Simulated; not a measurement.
**Cd started on a Si site in chalcopyrite CdSiP2, 64 atoms, charge −2**

Aim: let the atoms about the defect relax, then find its formation energy and its levels in the gap by PBEsol and HSE06.

All numbers are computed with an electronic-structure code (PAW, plane waves).

## 1. The system as built

64 atoms (17 Cd, 15 Si, 32 P); a = 11.289 Å, b = 11.289 Å, c = 10.501 Å, α = 90.00°, β = 90.00°, γ = 90.00°. All atoms were shaken off their sites by about 0.02 Å along each axis; atoms next to an added one may be pushed further to make room. Defect site 1: (0.500, 0.500, 0.500).

The runs, in order: (2) PBEsol relaxation at the single k point (¼, ¼, ¼), on 1 × NVIDIA GB300 Max-Q with 8 threads of Arm Neoverse-V2; (3) HSE06 single point at the single k point (¼, ¼, ¼), on 1 × NVIDIA GB300 Max-Q with 8 threads of Arm Neoverse-V2.

## 2. Relaxation of the positions (PBEsol)

in.yaml reads:

```yaml
crystal:
  lattice:
    - [11.289455, -0.000062, -0.000028]
    - [-0.000062, 11.289455, -0.000028]
    - [-0.000025, -0.000025, 10.500629]
  atoms:
    - { symbol: Cd, position: [0.998109, 0.001556, 0.997886] }
    - { symbol: Cd, position: [0.003149, 0.500723, 0.001253] }
    - { symbol: Cd, position: [0.499321, 0.999940, 0.000436] }
    - { symbol: Cd, position: [0.502825, 0.497628, 0.999642] }
    - { symbol: Cd, position: [0.999060, 0.250402, 0.251079] }
    - { symbol: Cd, position: [0.999330, 0.746312, 0.252759] }
    - { symbol: Cd, position: [0.501979, 0.248342, 0.246735] }
    - { symbol: Cd, position: [0.498920, 0.753490, 0.250669] }
    - { symbol: Cd, position: [0.499804, 0.499339, 0.501234] }
    - { symbol: Cd, position: [0.248252, 0.000945, 0.745451] }
    - { symbol: Cd, position: [0.247459, 0.500464, 0.752366] }
    - { symbol: Cd, position: [0.751406, 0.001765, 0.749397] }
    - { symbol: Cd, position: [0.751692, 0.498089, 0.751415] }
    - { symbol: Cd, position: [0.246998, 0.250832, 0.498967] }
    - { symbol: Cd, position: [0.253810, 0.752529, 0.501498] }
    - { symbol: Cd, position: [0.751495, 0.250492, 0.501721] }
    - { symbol: Cd, position: [0.749117, 0.751015, 0.502075] }
    - { symbol: Si, position: [0.998478, 0.999851, 0.498540] }
    - { symbol: Si, position: [0.999778, 0.502650, 0.502971] }
    - { symbol: Si, position: [0.500161, 0.002809, 0.497072] }
    - { symbol: Si, position: [0.248865, 0.997777, 0.251227] }
    - { symbol: Si, position: [0.251825, 0.500671, 0.251741] }
    - { symbol: Si, position: [0.749846, 0.999379, 0.249945] }
    - { symbol: Si, position: [0.749206, 0.501239, 0.248707] }
    - { symbol: Si, position: [0.251111, 0.249526, 0.998164] }
    - { symbol: Si, position: [0.249127, 0.750772, 0.002460] }
    - { symbol: Si, position: [0.752373, 0.250191, 0.998592] }
    - { symbol: Si, position: [0.749861, 0.751679, 0.999930] }
    - { symbol: Si, position: [0.001096, 0.251627, 0.745589] }
    - { symbol: Si, position: [0.999645, 0.748924, 0.748065] }
    - { symbol: Si, position: [0.499805, 0.248246, 0.749048] }
    - { symbol: Si, position: [0.497970, 0.751203, 0.750061] }
    - { symbol: P, position: [0.145870, 0.124155, 0.127016] }
    - { symbol: P, position: [0.147460, 0.625852, 0.121511] }
    - { symbol: P, position: [0.647776, 0.123789, 0.125505] }
    - { symbol: P, position: [0.644816, 0.625780, 0.128391] }
    - { symbol: P, position: [0.104597, 0.125228, 0.625172] }
    - { symbol: P, position: [0.101024, 0.624020, 0.627176] }
    - { symbol: P, position: [0.600768, 0.125293, 0.624892] }
    - { symbol: P, position: [0.602368, 0.625301, 0.625036] }
    - { symbol: P, position: [0.354478, 0.372597, 0.125078] }
    - { symbol: P, position: [0.352839, 0.874897, 0.125360] }
    - { symbol: P, position: [0.852933, 0.373850, 0.129943] }
    - { symbol: P, position: [0.855033, 0.873652, 0.124939] }
    - { symbol: P, position: [0.372452, 0.106309, 0.370541] }
    - { symbol: P, position: [0.376589, 0.603816, 0.375976] }
    - { symbol: P, position: [0.874968, 0.104458, 0.375667] }
    - { symbol: P, position: [0.872453, 0.601675, 0.375105] }
    - { symbol: P, position: [0.125413, 0.396328, 0.375055] }
    - { symbol: P, position: [0.125865, 0.894965, 0.373448] }
    - { symbol: P, position: [0.626768, 0.397852, 0.375365] }
    - { symbol: P, position: [0.625403, 0.896663, 0.371675] }
    - { symbol: P, position: [0.124757, 0.356372, 0.874429] }
    - { symbol: P, position: [0.123081, 0.854109, 0.874664] }
    - { symbol: P, position: [0.623690, 0.351734, 0.877635] }
    - { symbol: P, position: [0.624320, 0.852625, 0.874701] }
    - { symbol: P, position: [0.397542, 0.375088, 0.625232] }
    - { symbol: P, position: [0.397899, 0.874952, 0.624163] }
    - { symbol: P, position: [0.897254, 0.374872, 0.626873] }
    - { symbol: P, position: [0.898785, 0.873629, 0.625888] }
    - { symbol: P, position: [0.377058, 0.149773, 0.876873] }
    - { symbol: P, position: [0.378085, 0.645954, 0.876573] }
    - { symbol: P, position: [0.869667, 0.146703, 0.871979] }
    - { symbol: P, position: [0.877272, 0.648661, 0.876417] }
  symmetry: { detect: false }
kpoints:
  mp_grid: { grid: [1, 1, 1], shift: [0.25, 0.25, 0.25] }
hamiltonian:
  xc: pbesol
total_charge: -2
scf:
  occupations: { method: fermi_dirac, width: 0.01 }
relax:
  f_tol: 0.03
  max_steps: 80
  escape_saddle: false
  adjacent_minimum: "off"
output:
  forces: true
  eigenvalues: true
  populations: true
  charged_corrections: { epsilon: 10 }
```

Launch:

```console
dft run in.yaml --threads 8 --pin off --max-ram 118750MiB --runs-dir r --events-out ev --progress --plain --backend cuda --devices 0,
```

The runs that follow: Single point with HSE06.

Before running it: what results should come out? Wanted: for each run, formation energy; host gap; top filled to lowest empty.

As calculated:

```
             level         time  formation energy (eV)  host gap (eV)  top filled to lowest empty (eV)
PBEsol, relaxation  6.8 s (GPU)                   3.28           1.21                             1.47
             HSE06   32 s (GPU)                   4.28           2.00                             2.25
```

```
     quantity                             value
   relaxation  5 recorded steps, 1.83 eV gained
largest shift                      0.23 Å (P46)
```

**Reading.** Relaxation gains 1.83 eV, with shifts up to 0.23 Å (P46). Part of this undoes the random shake of the start. The formation energy at E_F = VBM goes from 3.28 eV (PBEsol) to 4.28 eV (HSE06), as the host gap goes from 1.21 to 2.00 eV. The reservoirs are the elements' reference phases; where the defect changes the composition, the value depends on that choice. HSE06 shows no level inside the gap that the count of atoms sharing it marks as tightly localised. The host's edges were read at Γ, so band-like levels at this k point need not coincide with them. One k point and a cell of this size can leave errors of several tenths of an eV. The dielectric constant of 10 in the correction is an assumed value.
